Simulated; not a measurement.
# NiO (Fm-3m): energies of magnetic orders

Which of a few magnetic orders of NiO (Fm-3m) is lowest at one geometry?

Computed with an electronic-structure code (DFT PBE+U (U_eff = 6.2 eV on Ni 3d), scalar-relativistic, plane waves, PAW, unless a step's input says otherwise).

### 1 The starting structure

It takes space group Fm-3m (No. 225, cubic). Conventional cell: a = 4.268 Å, b = 4.268 Å, c = 4.268 Å, α = 90.00°, β = 90.00°, γ = 90.00°. Ni (site symmetry m-3m) has 6 O at 2.13 Å as nearest neighbours. O (site symmetry m-3m) has 6 Ni at 2.13 Å as nearest neighbours.

Structure file:

```
Ni O
1.0
     1.50903    0.87124    2.46341
    -1.50903    0.87124    2.46341
     0.00000   -1.74248    2.46341
Ni O
1 1
Direct
  0.00000 0.00000 0.00000
  0.50000 0.50000 0.50000
```

An earlier run at PBE+U (U_eff = 6.2 eV on Ni 3d) left this cell at 9.716 Å³/atom and 0.00 GPa (10×10×10 mesh).

### 2 Coarse mesh, to find the state of the open shells

File input.yaml:

```yaml
crystal:
  lattice:
    - [0.0, 1.7424802806, 4.9268273722]
    - [-1.5090321887, -0.8712401405, 4.9268273721]
    - [1.5090321887, -0.8712401405, 4.9268273721]
  atoms:
    - { symbol: Ni, position: [0.5, -0.5, 0.5], spin: 2.0 }
    - { symbol: O, position: [0.25, 0.25, 0.25] }
    - { symbol: Ni, position: [1.0, 0.0, 1.0], spin: -2.0 }
    - { symbol: O, position: [0.75, 0.75, 0.75] }
basis:
  ecutwfc: 420
  ecutrho_ratio: 4
kpoints:
  mp_grid: { grid: [5, 5, 5] }
hamiltonian:
  xc: pbe
  hubbard: { sites: [{ species: Ni, l: d, u_eff: 6.2 }] }
scf:
  occupations: { method: gaussian, width: 0.05 }
output:
  forces: true
  stress: true
  eigenvalues: true
  populations: true
  hubbard: { sites: [{ species: Ni, l: d }] }
magnetization:
  spin_polarized: true
```

Command:

```sh
> dft run input.yaml --threads 2 --pin off --max-ram 5120MiB --backend cpu --events-out ev --progress --plain --runs-dir out
```

Standard output:

```text
Warning: RAYON_NUM_THREADS=2 ignored (pool sized by the plan → 2); use --threads N
basis.fft_grid_basis auto: the FFT boxes are laid along the combinations [[1, 0, -1], [0, 1, -1], [0, 0, 1]] of the cell's own vectors, 3.018, 3.018 and 5.226 Å long. The dense box has 24×24×36 points. Along the cell's own vectors, as sized, it would have 36×36×36, 2.25 times as many. Of the 12 symmetry operations that the crystal satisfies within crystal.symmetry.tolerance (time reversal apart; of a slab, those that keep its plane) the dense box along the cell's own vectors carries 12, and the one as laid loses 8 of those. basis.fft_grid_basis: typed keeps the cell's own vectors: state it where this run's energies or levels are differenced outside the engine with another run's, or held beside a run that keeps those vectors.
Ni: projections on atomic orbitals take those of the free atom [Ne] 3s2 3p6 3d8 4s2, of charge +0.00 (hamiltonian.pseudopotentials.projection_atoms); the dataset's partial waves leave at most 1.6e-6 of an orbital's norm unspanned inside its sphere
O: projections on atomic orbitals take those of the free atom [He] 2s2 2p4, of charge +0.00 (hamiltonian.pseudopotentials.projection_atoms); the dataset's partial waves leave at most 1.9e-8 of an orbital's norm unspanned inside its sphere
Engine: dft, x86_64-unknown-linux-gnu
Pseudopotentials: kind: paw
Pseudopotential: Ni, paw, valence charge 18, recommended cutoff 420 eV (normal), Ni.paw
Pseudopotential: O, paw, valence charge 6, recommended cutoff 420 eV (normal), O.paw
Functional definition: PBE
  parameter kappa = 0.804
  parameter beta = 0.06672455060314922
  exchange = pbe_x(kappa = kappa, mu = beta*pi^2/3)
  correlation = pbe_c(beta = beta)
Crystal: 4 atoms, lattice volume = 38.865 Å³
Basis set: ecut = 420 eV, 731 PW (Γ), FFT grids on a1−a3, a2−a3, a3, exchange–correlation on 48×48×72 points (8 copies of the dense FFT grid, shifted against one another)
Bands: 32, of which v1, the nominal top of the filled ones, is band 24 counted from 1 (23 counted from 0)
Symmetry: 12 space group operations
Space group: R-3m (ITA 166), of the structure as read, at distance tolerance 3.4e-5 Å
Magnetic group: BNS 166.102 (UNI 1332), of the structure as read, at distance tolerance 3.4e-5 Å
k-points: 19 of 125
Non-local potential: Ni, projectors of the file, l = 0: 3, l = 1: 2, l = 2: 3, l = 3: 1
Non-local potential: O, projectors of the file, l = 0: 2, l = 1: 2, l = 2: 1
PAW form: soft (Blöchl's): semilocal exchange-correlation on the pseudo side does not see the compensation charge
PAW one-centre angular grid: Ni, 590 points (default); XC on 64 Gauss nodes
PAW one-centre angular grid: O, 110 points (default); XC on 64 Gauss nodes
Initial density: superposition of atomic densities (chi_scale 0.1, normalization cell, long waves kept (reshape's long-wave potential 0.00 eV rms))
Starting moments: Σ|m| = 4 μB on 2 of 4 sites
Starting magnetic order: antiferromagnet; a translation exchanges its spin sublattices: spin-degenerate at every k-point
Initial wavefunctions: pseudopotential atomic-orbital guess
Functional: x = pbe(κ = 0.804, μ = 0.2195149727645171), c = pbe(β = 0.06672455060314922)
SCF iter   1: F=—  HF=-12812.302063 eV  |F-HF|=—  |Δ(HF+E_count)|=         —  Δρ=2.92e-1 (↑2.92e-1 ↓2.92e-1)  dr2=7.14e1  dr2_m=9.65e0  M=0.000 μB ∫|m|=0.874 μB  β_m=0.30  ethr=3.10e-3  ⟨swp⟩=5.3  Hψ=2194  notcnv=0  defer=5
preconditioner: auto → none  [insulator: Δε(μ)=0.062 eV  Ē_g=14.459 eV  σ=0.050 eV  W_gap=0.60  n_scr=16 (ndim 8)  ℏωp=33.7 eV  f_vac=0.000  D(μ)=3.42/eV (n_scr^D=36)  ε∞_Penn≈6.4]
SCF iter   2: F=—  HF=-12814.460303 eV  |F-HF|=—  |Δ(HF+E_count)|=    2.16e0  Δρ=2.12e-1 (↑2.12e-1 ↓2.12e-1)  dr2=4.40e1  dr2_m=1.69e0  M=0.000 μB ∫|m|=3.899 μB  β_m=1.00  ethr=3.10e-3  ⟨swp⟩=4.1  Hψ=1681  notcnv=0  defer=45
preconditioner: auto → Kerker (q_TF=auto, 2.826 Å⁻¹)  [metal: Δε(μ)=0.020 eV  Ē_g=13.249 eV  σ=0.050 eV  W_gap=0.22  n_scr=16 (ndim 8)  ℏωp=33.7 eV  f_vac=0.000  D(μ)=9.60/eV (n_scr^D=202)]
spin=Collinear: Kerker preconditioning applied to the charge; magnetization (m = ρ↑ − ρ↓) channel mixes plain (no charge-response kernel on spin).
SCF iter   3: F=—  HF=-12807.197688 eV  |F-HF|=—  |Δ(HF+E_count)|=    7.26e0  Δρ=6.75e-2 (↑6.75e-2 ↓6.75e-2)  dr2=4.23e0  dr2_m=7.54e-2  M=0.000 μB ∫|m|=3.573 μB  β_m=0.30  ethr=3.10e-3  ⟨swp⟩=4.0  Hψ=1440  notcnv=0  defer=61
SCF iter   4: F=—  HF=-12814.238577 eV  |F-HF|=—  |Δ(HF+E_count)|=    7.04e0  Δρ=2.40e-1 (↑2.40e-1 ↓2.40e-1)  dr2=5.17e1  dr2_m=5.58e0  M=0.000 μB ∫|m|=1.635 μB  β_m=0.30  ethr=3.10e-3  ⟨swp⟩=4.0  Hψ=1436  notcnv=0  defer=74
SCF iter   5: F=—  HF=-12807.927126 eV  |F-HF|=—  |Δ(HF+E_count)|=    6.31e0  Δρ=2.72e-2 (↑2.72e-2 ↓2.72e-2)  dr2=2.93e-1  dr2_m=1.55e-1  M=0.000 μB ∫|m|=3.336 μB  β_m=1.00  ethr=3.10e-3  ⟨swp⟩=3.5  Hψ=1408  notcnv=0  defer=56
SCF iter   6: F=—  HF=-12808.660638 eV  |F-HF|=—  |Δ(HF+E_count)|=   7.34e-1  Δρ=3.06e-2 (↑3.06e-2 ↓3.06e-2)  dr2=1.01e0  dr2_m=4.52e-2  M=0.000 μB ∫|m|=3.519 μB  β_m=1.00  ethr=6.11e-4  ⟨swp⟩=2.0  Hψ=842  notcnv=0  defer=70
SCF iter   7: F=—  HF=-12809.039018 eV  |F-HF|=—  |Δ(HF+E_count)|=   3.78e-1  Δρ=1.97e-2 (↑1.97e-2 ↓1.97e-2)  dr2=5.11e-1  dr2_m=2.98e-3  M=0.000 μB ∫|m|=3.555 μB  β_m=1.00  ethr=6.11e-4  ⟨swp⟩=2.2  Hψ=875  notcnv=0  defer=70
SCF iter   8: F=—  HF=-12809.271953 eV  |F-HF|=—  |Δ(HF+E_count)|=   2.33e-1  Δρ=1.05e-2 (↑1.05e-2 ↓1.05e-2)  dr2=1.47e-1  dr2_m=3.39e-4  M=0.000 μB ∫|m|=3.560 μB  β_m=0.30  ethr=6.11e-4  ⟨swp⟩=2.1  Hψ=784  notcnv=0  defer=70
Mixer restart at iter 8: flushing history
spin-set hold released at iteration 8 (site moments contracting): the magnetisation degrees of freedom join the quasi-Newton model from the next iteration; the mixer history was flushed
SCF iter   9: F=—  HF=-12809.428871 eV  |F-HF|=—  |Δ(HF+E_count)|=   1.57e-1  Δρ=6.31e-3 (↑6.31e-3 ↓6.31e-3)  dr2=5.66e-2  dr2_m=1.36e-3  M=0.000 μB ∫|m|=3.574 μB  β_m=0.65  ethr=3.06e-4  ⟨swp⟩=2.1  Hψ=853  notcnv=0  defer=71
SCF iter  10: F=—  HF=-12809.623980 eV  |F-HF|=—  |Δ(HF+E_count)|=   1.95e-1  Δρ=6.93e-3 (↑6.93e-3 ↓6.93e-3)  dr2=4.68e-2  dr2_m=4.82e-3  M=0.000 μB ∫|m|=3.642 μB  β_m=0.62  ethr=1.18e-4  ⟨swp⟩=2.2  Hψ=1102  notcnv=0  defer=71
SCF iter  11: F=—  HF=-12809.615154 eV  |F-HF|=—  |Δ(HF+E_count)|=   8.83e-3  Δρ=1.96e-3 (↑1.96e-3 ↓1.96e-3)  dr2=1.67e-3  dr2_m=6.12e-4  M=0.000 μB ∫|m|=3.640 μB  β_m=0.79  ethr=9.75e-5  ⟨swp⟩=2.1  Hψ=1074  notcnv=0  defer=71
SCF iter  12: F=—  HF=-12809.616184 eV  |F-HF|=—  |Δ(HF+E_count)|=   1.03e-3  Δρ=5.36e-4 (↑5.36e-4 ↓5.36e-4)  dr2=1.42e-4  dr2_m=6.54e-6  M=0.000 μB ∫|m|=3.633 μB  β_m=0.90  ethr=3.48e-6  ⟨swp⟩=2.0  Hψ=966  notcnv=0  defer=71
SCF iter  13: F=—  HF=-12809.616265 eV  |F-HF|=—  |Δ(HF+E_count)|=   8.15e-5  Δρ=1.55e-4 (↑1.55e-4 ↓1.55e-4)  dr2=1.31e-5  dr2_m=7.13e-7  M=0.000 μB ∫|m|=3.632 μB  β_m=0.93  ethr=2.96e-7  ⟨swp⟩=2.0  Hψ=803  notcnv=0  defer=71
SCF iter  14: F=—  HF=-12809.616266 eV  |F-HF|=—  |Δ(HF+E_count)|=   8.84e-7  Δρ=6.66e-5 (↑6.66e-5 ↓6.66e-5)  dr2=2.36e-6  dr2_m=3.19e-7  M=0.000 μB ∫|m|=3.632 μB  β_m=0.95  ethr=2.72e-8  ⟨swp⟩=2.0  Hψ=993  notcnv=0  defer=71
SCF iter  15: F=—  HF=-12809.616267 eV  |F-HF|=—  |Δ(HF+E_count)|=   6.99e-7  Δρ=3.82e-5 (↑3.82e-5 ↓3.82e-5)  dr2=7.39e-7  dr2_m=1.80e-7  M=0.000 μB ∫|m|=3.632 μB  β_m=0.98  ethr=4.92e-9  ⟨swp⟩=2.0  Hψ=841  notcnv=0  defer=71
SCF iter  16: F=—  HF=-12809.616268 eV  |F-HF|=—  |Δ(HF+E_count)|=   8.10e-7  Δρ=1.60e-5 (↑1.60e-5 ↓1.60e-5)  dr2=1.88e-7  dr2_m=2.43e-8  M=0.000 μB ∫|m|=3.632 μB  β_m=0.99  ethr=1.54e-9  ⟨swp⟩=2.0  Hψ=922  notcnv=0  defer=71
SCF iter  17: F=-12809.616268 eV  HF=-12809.616268 eV  |F-HF|=1.41e-8  |Δ(HF+E_count)|=   7.16e-8  Δρ=5.45e-6 (↑5.45e-6 ↓5.45e-6)  dr2=2.51e-8  dr2_m=2.66e-9  M=0.000 μB ∫|m|=3.632 μB  ethr=2.08e-10  ⟨swp⟩=9.6  Hψ=2504  notcnv=0
SCF 1 converged in 17 iterations: F = -12809.616268 eV  dr2 = 2.51e-8
Symmetry: 4 space group operations
k-points: 39 of 125
Initial density: read from a saved state, or passed on in memory by an earlier SCF of this step, an earlier step, the calling program or the single point that the run made first
Starting moments: Σ|m| = 4 μB on 2 of 4 sites; this step starts from the density that it was given
Initial wavefunctions: those read from a saved state, or passed on in memory by an earlier step or the calling program
the translation (0.5, 0.5, 0.5) carries every atom to within crystal.symmetry.tolerance of an atom of its element with the starting moment reversed, but both spin channels are solved: the run starts from a saved state that isn't shown to keep it, or this solve from the single point that its walk made first
iter 1 solved again at ethr=5.23e-11 eV; its pass at ethr=2.08e-6 eV (dr2=2.51e-8 eV) is discarded
SCF iter   1: F=—  HF=-12809.616268 eV  |F-HF|=—  |Δ(HF+E_count)|=         —  Δρ=5.45e-6 (↑5.45e-6 ↓5.45e-6)  dr2=2.51e-8  dr2_m=2.66e-9  M=0.000 μB ∫|m|=3.632 μB  ethr=5.23e-11  ⟨swp⟩=1.0  Hψ=11256  notcnv=0
preconditioner: auto → none  [insulator: Δε(μ)=2.727 eV  Ē_g=14.503 eV  σ=0.050 eV  W_gap=1.00  n_scr=16 (ndim 8)  ℏωp=33.7 eV  f_vac=0.000  D(μ)=0.00/eV (n_scr^D=0)  ε∞_Penn≈6.4]
SCF converged after 17 iterations
Magnetization: 0.0000 μB (24.0000 up, 24.0000 down)
Absolute magnetization: 3.6286 μB (∫|ρ↑−ρ↓|, with the PAW one-centre terms)
Spin contamination: 1.9354 ħ² per cell (⟨S²⟩ above its minimum at these occupations)
Per-site moments (μB) at R_I (Å): [(1.6891087280533028, 0.8802153919156899), (-4.2985749393429206e-16, 0.8802153919156899), (-1.6891087280533026, 0.8802153919156895), (4.1293214478223253e-16, 0.8802153919156895)]
Free energy (F): -12809.616268 eV
Harris-Foulkes:  -12809.616268 eV  (|F-HF|=1.41e-8)
Internal energy: -12809.616268 eV  (E = F + TS)
E sigma→0 (E₀):  -12809.616268 eV
Fermi energy:    13.145990 eV
--- Per-component energies (eV) ---
  E_band       = -769.402595
  E_kinetic    = 896.247205
  E_local      = -8194.169449  (includes V_loc(G=0)·N_el)
  E_nonlocal   = 1379.912227
  E_hartree    = 3359.820126
  E_xc         = -310.929330
  E_vxc        = -398.677721  (∫ρ·V_xc dr)
  E_hubbard    = 1.618364  (on-site DFT+U / exact-exchange correction)
  E_vhub       = -47.989796  (the Hubbard potential's part of the band-sum identity)
  E_paw        = -3578.812351  (= ΣΔE_a)
  E_vpaw       = -1124.355627  (= ΣTr[D̂ρ^β])
  E_aug_tail   = 0.005584  (compensation charges beyond the density's cutoff)
  E_ewald      = -6363.308643
  E_smearing   = -0.000000  (= −TS)
  E_closure    = -0.000000  (closes the sum)
  Σ components = -12809.616268   (vs F -12809.616268, Δ=0.00e0)
--- Forces (eV/Å), atoms counted from 1 ---
  atom   1  Ni     0.00000000     0.00000000    -0.00000000
  atom   2  O      0.00000000     0.00000000    -0.00000000
  atom   3  Ni     0.00000000     0.00000000    -0.00000000
  atom   4  O     -0.00000000    -0.00000000     0.00000000
  max |Σ_I F_I| component: 4.04e-28 eV/Å
--- Stress (GPa, compression-positive) ---
       -2.042094       0.000000       0.000000
        0.000000      -2.042094       0.000000
        0.000000       0.000000      -2.233511
  P = ⅓ Tr σ = -2.1059 GPa (-21.059 kbar)
--- Band table (eV; the first three rows and the last of 38) ---
  k-point 0 ↑: bands = ["-92.0070", "-89.8060", "-52.3752", "-52.3666", "-52.3666", "-50.2273", "-50.2173", "-50.2173", "-6.1106", "-4.8192", "4.9013", "5.6004", "5.6004", "7.1525", "7.1525", "7.4030", "8.1879", "8.1879", "9.5578", "11.0278", "11.0278", "11.0325", "11.0732", "11.0732", "14.5089", "15.9463", "15.9463", "18.6526", "22.8756", "26.7543", "26.7543", "30.6438"]
  k-point 1 ↑: bands = ["-92.0064", "-89.8054", "-52.3745", "-52.3723", "-52.3681", "-50.2267", "-50.2238", "-50.2190", "-5.7493", "-4.7882", "5.3460", "5.6822", "5.7885", "6.7994", "7.1836", "7.4495", "7.7094", "8.3267", "9.3808", "9.5316", "10.4277", "10.4536", "11.2333", "11.3548", "15.4330", "15.8886", "16.8798", "20.5656", "22.3100", "24.6196", "26.8140", "27.5302"]
  k-point 2 ↑: bands = ["-92.0058", "-89.8045", "-52.3813", "-52.3734", "-52.3704", "-50.2341", "-50.2255", "-50.2217", "-5.0855", "-4.7248", "5.5327", "5.7218", "5.8720", "6.4955", "6.9724", "7.4695", "7.4953", "8.3998", "8.9659", "9.5812", "9.6681", "10.0381", "10.7388", "11.2877", "15.7143", "15.8373", "19.5581", "21.0787", "22.4210", "23.5704", "23.8427", "25.3251"]
  k-point 18 ↓: bands = ["-92.0062", "-89.8054", "-52.3745", "-52.3723", "-52.3681", "-50.2267", "-50.2238", "-50.2190", "-5.3642", "-5.2234", "5.3372", "5.7219", "6.4508", "6.6774", "7.2213", "7.2269", "7.5857", "8.1767", "8.9563", "9.6559", "10.5105", "10.7173", "10.8633", "11.3236", "15.2423", "15.9450", "18.6608", "18.8397", "24.7332", "25.2015", "25.3184", "26.0839"]
Occupation matrices written to <dir>
--- Löwdin populations: 4 sites ---
  site symbol       q [e]    m [muB]
     0     Ni     16.8016     1.6886
     1      O      7.0764    -0.0000
     2     Ni     16.8016    -1.6886
     3      O      7.0764    -0.0000
  spilling = 0.005082 (of n_electrons = 48.000000)
--- Occupation matrices: 2 shells (run DFT+U table (all-electron-ortho-atomic); ε = 5.48e-3) ---
  Ni0 d_3D: site group D3d (-3m)
  Ni0 d_3D up     Tr n = 4.9879  λ = 0.996 0.996 0.999 0.999 0.999  [5× z2 0.20 (T2g 0.60) Eg(0.80)]
  Ni0 d_3D dn     Tr n = 3.2745  λ = 0.141 0.141 0.998 0.998 0.998  [2× xz 0.33 (Eg 1.00) Eg(1.00) | 3× z2 0.33 (T2g 1.00) Eg(0.67)]
  Ni2 d_3D: site group D3d (-3m)
  Ni2 d_3D up     Tr n = 3.2745  λ = 0.141 0.141 0.998 0.998 0.998  [2× xz 0.33 (Eg 1.00) Eg(1.00) | 3× z2 0.33 (T2g 1.00) Eg(0.67)]
  Ni2 d_3D dn     Tr n = 4.9879  λ = 0.996 0.996 0.999 0.999 0.999  [5× z2 0.20 (T2g 0.60) Eg(0.80)]
  Tr n, λ and their labels are of the run-group-symmetrised matrices; stabiliser: 24 of 48 elements of G0×{1,Θ} (closed), max defect 4.9e-15 at τ = 1.2e-3
```

Run time: 9 s. Hardware: 2 threads of AMD EPYC (Zen 3), shared host; peak memory 0.51 GiB.

This gives: volume 9.716 Å³/atom, pressure -2.11 GPa, mesh gap 2.73 eV, moments in the atoms' spheres Ni 1.69, -1.69 μB.

[end of part 1 of 4]
